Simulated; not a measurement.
# K6SiSe: from a guess to a relaxed structure, part 2 of 3

Aim: relax a trial structure of K6SiSe and see where it ends.

DFT PBE, scalar-relativistic, plane waves, PAW.

## (4) Final relaxation

The end of the coarse run is made exact in the group found at a tolerance of 0.06 Å and reduced to its primitive cell.

The input, input.yaml:

```yaml
crystal:
  lattice:
    - [6.8969300773, 0.0, 0.0]
    - [-3.4484650386, 5.972916655, 0.0]
    - [0.0, 0.0, 7.5553612367]
  atoms:
    - { symbol: K, position: [0.5, 0.0, 0.7534684834] }
    - { symbol: K, position: [0.0, 0.5, 0.7534684834] }
    - { symbol: K, position: [0.5, 0.5, 0.7534684834] }
    - { symbol: K, position: [0.0, 0.5, 0.2465315166] }
    - { symbol: K, position: [0.5, 0.0, 0.2465315166] }
    - { symbol: K, position: [0.5, 0.5, 0.2465315166] }
    - { symbol: Si, position: [0.0, 0.0, 0.0] }
    - { symbol: Se, position: [0.0, 0.0, 0.5] }
basis:
  ecutwfc: 420
kpoints:
  mp_grid: { grid: [6, 6, 6] }
hamiltonian:
  xc: pbe
scf:
  occupations: { method: gaussian, width: 0.1 }
output:
  forces: true
  stress: true
  eigenvalues: true
relax:
  adjacent_minimum: "off"
  f_tol: 0.01
  max_steps: 80
  cell: { stress_tol: 0.05 }
```

Started as:

```console
> dft run input.yaml --threads 1 --pin off --max-ram 2560MiB --backend cpu --events-out ev --progress --plain --runs-dir out
```

The log of the run:

```text
Warning: RAYON_NUM_THREADS=1 ignored (pool sized by the plan → 1); use --threads N
Engine: dft, aarch64-unknown-linux-gnu
Pseudopotentials: kind: paw
Pseudopotential: K, paw, valence charge 9, recommended cutoff 420 eV (normal), K.paw
Pseudopotential: Si, paw, valence charge 4, recommended cutoff 420 eV (normal), Si.paw
Pseudopotential: Se, paw, valence charge 16, recommended cutoff 420 eV (normal), Se.paw
Functional definition: PBE
  parameter kappa = 0.804
  parameter beta = 0.06672455060314922
  exchange = pbe_x(kappa = kappa, mu = beta*pi^2/3)
  correlation = pbe_c(beta = beta)
Crystal: 8 atoms, lattice volume = 311.242 Å³
Basis set: ecut = 420 eV, 6085 PW (Γ), exchange–correlation on 96×96×108 points (8 copies of the dense FFT grid, shifted against one another)
Bands: 45, of which v1, the nominal top of the filled ones, is band 37 counted from 1 (36 counted from 0)
Symmetry: 24 space group operations
Space group: P6/mmm (ITA 191), of the structure as read, at distance tolerance 6.8e-5 Å
k-points: 28 of 216
Non-local potential: K, projectors of the file, l = 0: 3, l = 1: 2, l = 2: 2
Non-local potential: Si, projectors of the file, l = 0: 2, l = 1: 2, l = 2: 2
Non-local potential: Se, projectors of the file, l = 0: 2, l = 1: 2, l = 2: 3, l = 3: 1
PAW form: soft (Blöchl's): semilocal exchange-correlation on the pseudo side does not see the compensation charge
PAW one-centre angular grid: K, 110 points (default); XC on 64 Gauss nodes
PAW one-centre angular grid: Si, 110 points (default); XC on 64 Gauss nodes
PAW one-centre angular grid: Se, 590 points (default); XC on 64 Gauss nodes
Initial density: superposition of atomic densities (neutral atoms: chi_scale 0, normalization atom), corrected by the library's trained network
Initial wavefunctions: pseudopotential atomic-orbital guess
Functional: x = pbe(κ = 0.804, μ = 0.2195149727645171), c = pbe(β = 0.06672455060314922)
SCF iter   1: F=—  HF=-15330.342553 eV  |F-HF|=—  |Δ(HF+E_count)|=         —  Δρ=1.69e-3  dr2=3.20e-2  ethr=1.77e-3  ⟨swp⟩=11.9  Hψ=6612  notcnv=0
preconditioner: auto → Kerker (q_TF=auto, 2.147 Å⁻¹)  [metal: Δε(μ)=0.027 eV  Ē_g=3.711 eV  σ=0.100 eV  W_gap=0.15  n_scr=58 (ndim 8)  ℏωp=7.9 eV  f_vac=0.000  D(μ)=3.99/eV (n_scr^D=20)]
SCF iter   2: F=—  HF=-15330.341495 eV  |F-HF|=—  |Δ(HF+E_count)|=   1.06e-3  Δρ=9.23e-4  dr2=6.19e-3  ethr=4.32e-5  ⟨swp⟩=1.9  Hψ=1532  notcnv=0  defer=2
SCF iter   3: F=—  HF=-15330.341264 eV  |F-HF|=—  |Δ(HF+E_count)|=   2.31e-4  Δρ=4.92e-4  dr2=2.42e-3  ethr=8.36e-6  ⟨swp⟩=1.1  Hψ=1214  notcnv=0  defer=2
SCF iter   4: F=—  HF=-15330.341191 eV  |F-HF|=—  |Δ(HF+E_count)|=   7.29e-5  Δρ=1.41e-4  dr2=2.31e-4  ethr=3.26e-6  ⟨swp⟩=2.2  Hψ=1432  notcnv=0  defer=2
SCF iter   5: F=—  HF=-15330.341174 eV  |F-HF|=—  |Δ(HF+E_count)|=   1.75e-5  Δρ=4.94e-5  dr2=2.09e-5  ethr=3.12e-7  ⟨swp⟩=2.1  Hψ=1439  notcnv=0  defer=2
SCF iter   6: F=—  HF=-15330.341166 eV  |F-HF|=—  |Δ(HF+E_count)|=   7.67e-6  Δρ=2.34e-5  dr2=8.29e-6  ethr=2.82e-8  ⟨swp⟩=2.0  Hψ=2241  notcnv=0  defer=2
SCF iter   7: F=—  HF=-15330.341164 eV  |F-HF|=—  |Δ(HF+E_count)|=   2.16e-6  Δρ=1.10e-5  dr2=1.39e-6  ethr=1.12e-8  ⟨swp⟩=2.0  Hψ=2222  notcnv=0  defer=2
SCF iter   8: F=—  HF=-15330.341164 eV  |F-HF|=—  |Δ(HF+E_count)|=   2.10e-7  Δρ=4.54e-6  dr2=1.73e-7  ethr=1.88e-9  ⟨swp⟩=2.0  Hψ=2252  notcnv=0  defer=2
SCF iter   9: F=-15330.341164 eV  HF=-15330.341164 eV  |F-HF|=6.36e-9  |Δ(HF+E_count)|=   3.53e-8  Δρ=1.66e-6  dr2=1.61e-8  ethr=1.35e-10  ⟨swp⟩=11.5  Hψ=5148  notcnv=0
SCF 1 converged in 9 iterations: F = -15330.341164 eV  dr2 = 1.61e-8
relax step   1: F+E_penalty+E_count = -15330.34116385 eV  Δ(F+E_penalty+E_count) = +0.000e0 eV  max|allowed force component| = 4.014e-2 eV/Å  Δτ_max = 0.0000 Å  P = +0.433 GPa  Ω = 311.242 Å³  (9 SCF iters, dr2 threshold 1.00e-7 eV, accepted)
Crystal: 8 atoms, lattice volume = 315.435 Å³
Basis set: ecut = 420 eV, 6163 PW (Γ), exchange–correlation on 96×96×108 points (8 copies of the dense FFT grid, shifted against one another)
Initial density: handed on by an earlier stage of this run
Initial wavefunctions: those handed on with the density
iter 1 solved again at ethr=2.81e-5 eV; its pass at ethr=3.10e-3 eV (dr2=2.08e-2 eV) is discarded
SCF iter   1: F=—  HF=-15330.356448 eV  |F-HF|=—  |Δ(HF+E_count)|=         —  Δρ=1.15e-3  dr2=2.12e-2  ethr=2.81e-5  ⟨swp⟩=1.8  Hψ=5046  notcnv=0
preconditioner: auto → Kerker (q_TF=auto, 2.143 Å⁻¹)  [metal: Δε(μ)=0.052 eV  Ē_g=3.683 eV  σ=0.100 eV  W_gap=0.29  n_scr=58 (ndim 8)  ℏωp=7.8 eV  f_vac=0.000  D(μ)=3.90/eV (n_scr^D=20)]
SCF iter   2: F=—  HF=-15330.353791 eV  |F-HF|=—  |Δ(HF+E_count)|=   2.66e-3  Δρ=4.02e-4  dr2=4.58e-3  ethr=2.81e-5  ⟨swp⟩=2.0  Hψ=1310  notcnv=0
SCF iter   3: F=—  HF=-15330.353109 eV  |F-HF|=—  |Δ(HF+E_count)|=   6.82e-4  Δρ=2.01e-4  dr2=1.06e-3  ethr=6.19e-6  ⟨swp⟩=1.3  Hψ=1279  notcnv=0
SCF iter   4: F=—  HF=-15330.352924 eV  |F-HF|=—  |Δ(HF+E_count)|=   1.85e-4  Δρ=1.08e-4  dr2=2.12e-4  ethr=1.44e-6  ⟨swp⟩=2.0  Hψ=1358  notcnv=0
SCF iter   5: F=—  HF=-15330.352855 eV  |F-HF|=—  |Δ(HF+E_count)|=   6.94e-5  Δρ=4.84e-5  dr2=1.44e-5  ethr=2.87e-7  ⟨swp⟩=2.0  Hψ=2300  notcnv=0
SCF iter   6: F=—  HF=-15330.352856 eV  |F-HF|=—  |Δ(HF+E_count)|=   1.57e-6  Δρ=1.47e-5  dr2=1.53e-6  ethr=1.94e-8  ⟨swp⟩=2.0  Hψ=1440  notcnv=0
SCF iter   7: F=-15330.352857 eV  HF=-15330.352857 eV  |F-HF|=4.88e-8  |Δ(HF+E_count)|=   5.50e-7  Δρ=4.49e-6  dr2=1.82e-7  ethr=8.26e-10  ⟨swp⟩=7.3  Hψ=4874  notcnv=0
SCF 2 converged in 7 iterations: F = -15330.352857 eV  dr2 = 1.82e-7
relax step   2: F+E_penalty+E_count = -15330.35285695 eV  Δ(F+E_penalty+E_count) = -1.169e-2 eV  max|allowed force component| = 1.261e-2 eV/Å  Δτ_max = 0.0113 Å  P = +0.297 GPa  Ω = 315.435 Å³  energy of the carried Pulay correction = -8.878e-5 eV  (7 SCF iters, dr2 threshold 6.11e-7 eV, accepted)
Crystal: 8 atoms, lattice volume = 326.414 Å³
Basis set: ecut = 420 eV, 6367 PW (Γ), exchange–correlation on 96×96×108 points (8 copies of the dense FFT grid, shifted against one another)
iter 1 solved again at ethr=9.95e-5 eV; its pass at ethr=3.10e-3 eV (dr2=7.36e-2 eV) is discarded
SCF iter   1: F=—  HF=-15330.376746 eV  |F-HF|=—  |Δ(HF+E_count)|=         —  Δρ=2.35e-3  dr2=7.35e-2  ethr=9.95e-5  ⟨swp⟩=1.1  Hψ=6084  notcnv=0
preconditioner: auto → Kerker (q_TF=auto, 2.130 Å⁻¹)  [metal: Δε(μ)=0.060 eV  Ē_g=3.646 eV  σ=0.100 eV  W_gap=0.30  n_scr=58 (ndim 8)  ℏωp=7.7 eV  f_vac=0.000  D(μ)=3.58/eV (n_scr^D=20)]
SCF iter   2: F=—  HF=-15330.365653 eV  |F-HF|=—  |Δ(HF+E_count)|=   1.11e-2  Δρ=6.80e-4  dr2=1.07e-2  ethr=9.93e-5  ⟨swp⟩=2.0  Hψ=1350  notcnv=0
SCF iter   3: F=—  HF=-15330.363769 eV  |F-HF|=—  |Δ(HF+E_count)|=   1.88e-3  Δρ=3.72e-4  dr2=2.56e-3  ethr=1.45e-5  ⟨swp⟩=2.2  Hψ=2207  notcnv=0
SCF iter   4: F=—  HF=-15330.363360 eV  |F-HF|=—  |Δ(HF+E_count)|=   4.08e-4  Δρ=2.26e-4  dr2=8.44e-4  ethr=3.46e-6  ⟨swp⟩=2.0  Hψ=1324  notcnv=0
SCF iter   5: F=—  HF=-15330.363182 eV  |F-HF|=—  |Δ(HF+E_count)|=   1.78e-4  Δρ=7.88e-5  dr2=7.40e-5  ethr=1.14e-6  ⟨swp⟩=2.1  Hψ=1575  notcnv=0
SCF iter   6: F=—  HF=-15330.363162 eV  |F-HF|=—  |Δ(HF+E_count)|=   2.02e-5  Δρ=2.83e-5  dr2=5.00e-6  ethr=1.00e-7  ⟨swp⟩=2.0  Hψ=2299  notcnv=0
SCF iter   7: F=—  HF=-15330.363163 eV  |F-HF|=—  |Δ(HF+E_count)|=   6.81e-7  Δρ=8.49e-6  dr2=5.29e-7  ethr=6.76e-9  ⟨swp⟩=2.0  Hψ=2305  notcnv=0
SCF iter   8: F=-15330.363163 eV  HF=-15330.363163 eV  |F-HF|=7.34e-8  |Δ(HF+E_count)|=   1.08e-7  Δρ=3.13e-6  dr2=1.27e-7  ethr=4.18e-10  ⟨swp⟩=7.4  Hψ=5163  notcnv=0
SCF 3 converged in 8 iterations: F = -15330.363163 eV  dr2 = 1.27e-7
relax step   3: F+E_penalty+E_count = -15330.36316263 eV  Δ(F+E_penalty+E_count) = -1.031e-2 eV  max|allowed force component| = 1.164e-2 eV/Å  Δτ_max = 0.0000 Å  P = -0.008 GPa  Ω = 326.414 Å³  energy of the carried Pulay correction = -3.157e-4 eV  (8 SCF iters, dr2 threshold 3.09e-7 eV, accepted)
Crystal: 8 atoms, lattice volume = 326.155 Å³
iter 1 solved again at ethr=1.51e-6 eV; its pass at ethr=3.10e-3 eV (dr2=1.12e-3 eV) is discarded
SCF iter   1: F=—  HF=-15330.363606 eV  |F-HF|=—  |Δ(HF+E_count)|=         —  Δρ=2.72e-4  dr2=1.19e-3  ethr=1.51e-6  ⟨swp⟩=2.0  Hψ=5164  notcnv=0
preconditioner: auto → Kerker (q_TF=auto, 2.131 Å⁻¹)  [metal: Δε(μ)=0.064 eV  Ē_g=3.612 eV  σ=0.100 eV  W_gap=0.33  n_scr=58 (ndim 8)  ℏωp=7.7 eV  f_vac=0.000  D(μ)=3.69/eV (n_scr^D=20)]
SCF iter   2: F=—  HF=-15330.363462 eV  |F-HF|=—  |Δ(HF+E_count)|=   1.44e-4  Δρ=1.27e-4  dr2=3.87e-4  ethr=1.51e-6  ⟨swp⟩=1.0  Hψ=1260  notcnv=0
SCF iter   3: F=—  HF=-15330.363396 eV  |F-HF|=—  |Δ(HF+E_count)|=   6.63e-5  Δρ=4.26e-5  dr2=3.97e-5  ethr=5.23e-7  ⟨swp⟩=2.3  Hψ=1981  notcnv=0
SCF iter   4: F=—  HF=-15330.363378 eV  |F-HF|=—  |Δ(HF+E_count)|=   1.80e-5  Δρ=2.01e-5  dr2=4.06e-6  ethr=5.37e-8  ⟨swp⟩=2.0  Hψ=1450  notcnv=0
SCF iter   5: F=—  HF=-15330.363374 eV  |F-HF|=—  |Δ(HF+E_count)|=   3.88e-6  Δρ=8.31e-6  dr2=1.04e-6  ethr=5.49e-9  ⟨swp⟩=2.0  Hψ=2280  notcnv=0
SCF iter   6: F=—  HF=-15330.363374 eV  |F-HF|=—  |Δ(HF+E_count)|=   2.01e-7  Δρ=4.04e-6  dr2=1.50e-7  ethr=1.41e-9  ⟨swp⟩=2.0  Hψ=2299  notcnv=0
SCF iter   7: F=—  HF=-15330.363374 eV  |F-HF|=—  |Δ(HF+E_count)|=   1.65e-8  Δρ=1.51e-6  dr2=2.35e-8  ethr=2.02e-10  ⟨swp⟩=2.0  Hψ=1459  notcnv=0
SCF iter   8: F=-15330.363374 eV  HF=-15330.363374 eV  |F-HF|=4.02e-10  |Δ(HF+E_count)|=   1.31e-9  Δρ=5.78e-7  dr2=1.78e-9  ethr=1.14e-11  ⟨swp⟩=4.8  Hψ=4068  notcnv=0
the search or the solves at the SCF's close seem to have found levels that the self-consistency loop had missed (the run counts 1). By its estimate they hold under 1e-12 electrons; where the run keeps them, the occupations were computed again with them
SCF 4 converged in 8 iterations: F = -15330.363374 eV  dr2 = 1.78e-9
relax step   4: F+E_penalty+E_count = -15330.36337372 eV  Δ(F+E_penalty+E_count) = -2.111e-4 eV  max|allowed force component| = 3.013e-3 eV/Å  Δτ_max = 0.0068 Å  P = -0.003 GPa  Ω = 326.155 Å³  energy of the carried Pulay correction = -3.104e-4 eV  (8 SCF iters, dr2 threshold 8.47e-9 eV, accepted)
Initial wavefunctions: pseudopotential atomic-orbital guess (no wavefunctions were taken with the density)
iter 1 solved again at ethr=4.22e-6 eV; its pass at ethr=3.10e-3 eV (dr2=3.12e-3 eV) is discarded
SCF iter   1: F=—  HF=-15330.358673 eV  |F-HF|=—  |Δ(HF+E_count)|=         —  Δρ=2.43e-4  dr2=8.34e-6  ethr=4.22e-6  ⟨swp⟩=2.5  Hψ=8918  notcnv=0
eigensolver tolerance schedule: the retry pair's looser diagonalisation over-reported the residual by 373.62 of it (diagonalisation noise at 1.04 of the residual, at the tolerance the schedule requests for it); recorded, not acted on — ethr = c·dr2/N_el stays at c = 1.0e-1
preconditioner: auto → Kerker (q_TF=auto, 2.131 Å⁻¹)  [metal: Δε(μ)=0.065 eV  Ē_g=3.615 eV  σ=0.100 eV  W_gap=0.34  n_scr=58 (ndim 8)  ℏωp=7.7 eV  f_vac=0.000  D(μ)=3.70/eV (n_scr^D=20)]
SCF iter   2: F=—  HF=-15330.362244 eV  |F-HF|=—  |Δ(HF+E_count)|=   3.57e-3  Δρ=1.23e-4  dr2=1.39e-6  ethr=1.13e-8  ⟨swp⟩=3.1  Hψ=2282  notcnv=0
SCF iter   3: F=—  HF=-15330.363550 eV  |F-HF|=—  |Δ(HF+E_count)|=   1.31e-3  Δρ=4.56e-5  dr2=4.22e-7  ethr=1.88e-9  ⟨swp⟩=2.9  Hψ=2291  notcnv=0
SCF iter   4: F=—  HF=-15330.363711 eV  |F-HF|=—  |Δ(HF+E_count)|=   1.62e-4  Δρ=2.09e-6  dr2=2.80e-8  ethr=5.70e-10  ⟨swp⟩=2.7  Hψ=2198  notcnv=0
SCF iter   5: F=—  HF=-15330.363712 eV  |F-HF|=—  |Δ(HF+E_count)|=   1.83e-7  Δρ=8.47e-7  dr2=8.61e-9  ethr=3.79e-11  ⟨swp⟩=2.1  Hψ=2266  notcnv=0
SCF iter   6: F=—  HF=-15330.363712 eV  |F-HF|=—  |Δ(HF+E_count)|=   8.15e-9  Δρ=3.32e-7  dr2=1.74e-9  ethr=1.16e-11  ⟨swp⟩=1.9  Hψ=1322  notcnv=0
SCF iter   7: F=—  HF=-15330.363712 eV  |F-HF|=—  |Δ(HF+E_count)|=  2.89e-10  Δρ=1.02e-7  dr2=1.29e-10  ethr=2.35e-12  ⟨swp⟩=2.0  Hψ=1431  notcnv=0
SCF iter   8: F=-15330.363712 eV  HF=-15330.363712 eV  |F-HF|=2.18e-11  |Δ(HF+E_count)|=  3.64e-12  Δρ=4.57e-8  dr2=3.71e-11  ethr=1.00e-12  ⟨swp⟩=7.1  Hψ=4430  notcnv=0
SCF 5 converged in 8 iterations: F = -15330.363712 eV  dr2 = 3.71e-11
relax step   5: F+E_penalty+E_count = -15330.36371163 eV  Δ(F+E_penalty+E_count) = -3.379e-4 eV  max|allowed force component| = 3.008e-3 eV/Å  Δτ_max = 0.0000 Å  P = -0.003 GPa  Ω = 326.155 Å³  stress off target by 1.85e-2 GPa  SCF on the basis re-selected at this cell (its energy is not comparable with the rows above)  (8 SCF iters)
basis re-selected at this cell: Δ(F+E_penalty+E_count) = -3.379e-4 eV, ΔP = +0.000 GPa vs the last step (what re-selecting the basis moved, of the pressure what is left beyond the Pulay correction that the steps carried, after the strain that the cell walked since its last selection, with what the two solves' SCF thresholds leave and, on support functions, any second-order correction that the steps lacked; it is no measure of the basis error at this ecutwfc). This SCF's stress stands 1.85e-2 GPa from its target on what of the cell is left free (relax.cell.stress_tol is 5.00e-2 GPa) and its largest allowed force component is 3.01e-3 eV/Å (relax.f_tol is 1.00e-2 eV/Å): within both
SCF converged after 8 iterations
Free energy (F): -15330.363712 eV
Harris-Foulkes:  -15330.363712 eV  (|F-HF|=2.18e-11)
Internal energy: -15330.345208 eV  (E = F + TS)
E sigma→0 (E₀):  -15330.354460 eV
Entropy (-TS):   -0.018504 eV (-2.313 meV/atom)
Fermi energy:    4.321442 eV
--- Per-component energies (eV) ---
  E_band       = -1160.827867
  E_kinetic    = 1670.831681
  E_local      = -6996.031063  (includes V_loc(G=0)·N_el)
  E_nonlocal   = -491.328203
  E_hartree    = 2869.184034
  E_xc         = -963.465993
  E_vxc        = -1125.000700  (∫ρ·V_xc dr)
  E_paw        = -7115.145324  (= ΣΔE_a)
  E_vpaw       = 42.333130  (= ΣTr[D̂ρ^β])
  E_aug_tail   = -0.000605  (compensation charges beyond the density's cutoff)
  E_ewald      = -4304.389735
  E_smearing   = -0.018504  (= −TS)
  E_closure    = 0.000000  (closes the sum)
  Σ components = -15330.363712   (vs F -15330.363712, Δ=0.00e0)
--- Forces (eV/Å), atoms counted from 1 ---
  atom   1  K      0.00000000     0.00000000     0.00300762
  atom   2  K     -0.00000000    -0.00000000     0.00300762
  atom   3  K     -0.00000000     0.00000000     0.00300762
  atom   4  K      0.00000000     0.00000000    -0.00300762
  atom   5  K     -0.00000000     0.00000000    -0.00300762
  atom   6  K      0.00000000    -0.00000000    -0.00300762
  atom   7  Si     0.00000000     0.00000000     0.00000000
  atom   8  Se    -0.00000000     0.00000000     0.00000000
  max |Σ_I F_I| component: 6.94e-18 eV/Å
--- Stress (GPa, compression-positive) ---
        0.004937      -0.000000       0.000000
        0.000000       0.004937       0.000000
        0.000000       0.000000      -0.018492
  P = ⅓ Tr σ = -0.0029 GPa (-0.029 kbar)
--- Band table (eV; the first three rows and the last of 28) ---
  k-point 0: bands = ["-42.8670", "-42.8574", "-42.8574", "-42.8257", "-42.8257", "-28.0083", "-27.9883", "-27.9351", "-27.9351", "-27.9168", "-27.9168", "-11.9967", "-11.9502", "-11.6280", "-11.5877", "-11.5877", "-11.5527", "-11.5527", "-11.5111", "-11.5111", "-11.3541", "-11.2770", "-11.2770", "-11.2652", "-11.2652", "-11.2435", "-11.2435", "-11.1952", "-11.1736", "-7.5043", "-1.9505", "1.8426", "2.3216", "2.3216", "2.6010", "3.8658", "3.8658", "4.8935", "5.0130", "5.3649", "5.5058", "5.5058", "5.6911", "5.8314", "6.7835"]
  k-point 1: bands = ["-42.8670", "-42.8574", "-42.8574", "-42.8257", "-42.8257", "-28.0070", "-27.9897", "-27.9338", "-27.9338", "-27.9180", "-27.9180", "-11.9936", "-11.9533", "-11.6103", "-11.5854", "-11.5854", "-11.5551", "-11.5551", "-11.4958", "-11.4958", "-11.3731", "-11.2931", "-11.2931", "-11.2638", "-11.2638", "-11.2450", "-11.2450", "-11.1938", "-11.1751", "-7.5034", "-1.9721", "1.9868", "2.3258", "2.3258", "2.6832", "3.8554", "3.8554", "4.5030", "4.9464", "5.2662", "5.6027", "5.6027", "5.7592", "5.8961", "6.7982"]
  k-point 2: bands = ["-42.8670", "-42.8574", "-42.8574", "-42.8257", "-42.8257", "-28.0033", "-27.9933", "-27.9305", "-27.9305", "-27.9214", "-27.9214", "-11.9851", "-11.9619", "-11.5790", "-11.5790", "-11.5615", "-11.5615", "-11.5615", "-11.4538", "-11.4538", "-11.4245", "-11.3367", "-11.3367", "-11.2599", "-11.2599", "-11.2490", "-11.2490", "-11.1899", "-11.1790", "-7.5016", "-2.0137", "2.3344", "2.3344", "2.3633", "2.8897", "3.8347", "3.8347", "3.8905", "4.6251", "5.0936", "5.5741", "5.8804", "5.8804", "6.3800", "6.8083"]
  k-point 27: bands = ["-42.8670", "-42.8574", "-42.8574", "-42.8257", "-42.8257", "-27.9627", "-27.9627", "-27.9620", "-27.9620", "-27.9263", "-27.9257", "-11.7101", "-11.7101", "-11.7094", "-11.7094", "-11.4473", "-11.4473", "-11.4415", "-11.4415", "-11.4357", "-11.4345", "-11.4008", "-11.4002", "-11.3978", "-11.3924", "-11.2932", "-11.2932", "-11.2922", "-11.2922", "-7.4896", "-1.9666", "2.0715", "2.0715", "2.7723", "3.1071", "3.1071", "4.1723", "4.6384", "4.6384", "5.2785", "5.2785", "6.3034", "6.7957", "7.2316", "7.2316"]
--- Relaxed structure (4 steps of the walk, 4 accepted, 1 SCFs on fresh bases) ---
  F+E_penalty+E_count = -15330.36371163 eV   max|allowed force component| = 3.008e-3 eV/Å   (the final SCF, on the basis selected at the relaxed cell)
  cell:  # Å, volume = 326.1547 Å³
    - [7.028837759861687, -2.941972381228923e-11, 0.0]
    - [-3.514418879905365, 6.087152059134237, 0.0]
    - [0.0, 0.0, 7.623001651972607]
  atoms:
    - { symbol: K, position: [0.5, 0.0, 0.7510838152310423] }
    - { symbol: K, position: [0.0, 0.5000000000000001, 0.7510838152310423] }
    - { symbol: K, position: [0.5, 0.5000000000000001, 0.7510838152310423] }
    - { symbol: K, position: [0.0, 0.5000000000000001, 0.24891618476895783] }
    - { symbol: K, position: [0.5, 0.0, 0.24891618476895783] }
    - { symbol: K, position: [0.5, 0.5000000000000001, 0.24891618476895783] }
    - { symbol: Si, position: [-4.7371770269668196e-36, 7.609757653660701e-37, 0.0] }
    - { symbol: Se, position: [9.462211047953785e-36, 1.0543450432228013e-35, 0.5000000000000001] }
```

It took 4 min on 1 thread of Arm Neoverse N1, shared host; peak memory 0.67 GiB.

Relaxation path:

```csv
step,energy from step 1 (eV/cell),largest force component (eV/Å),pressure (GPa),volume (Å³)
1,0.0000,0.0401,0.43,311.24
2,-0.0117,0.0126,0.30,315.44
3,-0.0220,0.0116,-0.01,326.41
4,-0.0222,0.0030,0.00,326.15
5,-0.0225,0.0030,0.00,326.15
```

Step 1 is the start. Step 5 repeats the geometry before it on a plane-wave basis chosen anew for that cell, so its energy need not be comparable with the rows above.

|  | before | after | change |
| --- | --- | --- | --- |
| a (Å) | 6.897 | 7.029 | +1.9 % |
| b (Å) | 6.897 | 7.029 | +1.9 % |
| c (Å) | 7.555 | 7.623 | +0.9 % |
| volume (Å³/atom) | 38.91 | 40.77 | +4.8 % |
| shortest distance (Å) | 3.448 | 3.514 | +1.9 % |
| space group (0.01 Å) | P6/mmm | P6/mmm | same |

The run keeps the 24 symmetry operations of the start, so it could not have lowered the symmetry.

(Part 2 of 3 ends here.)
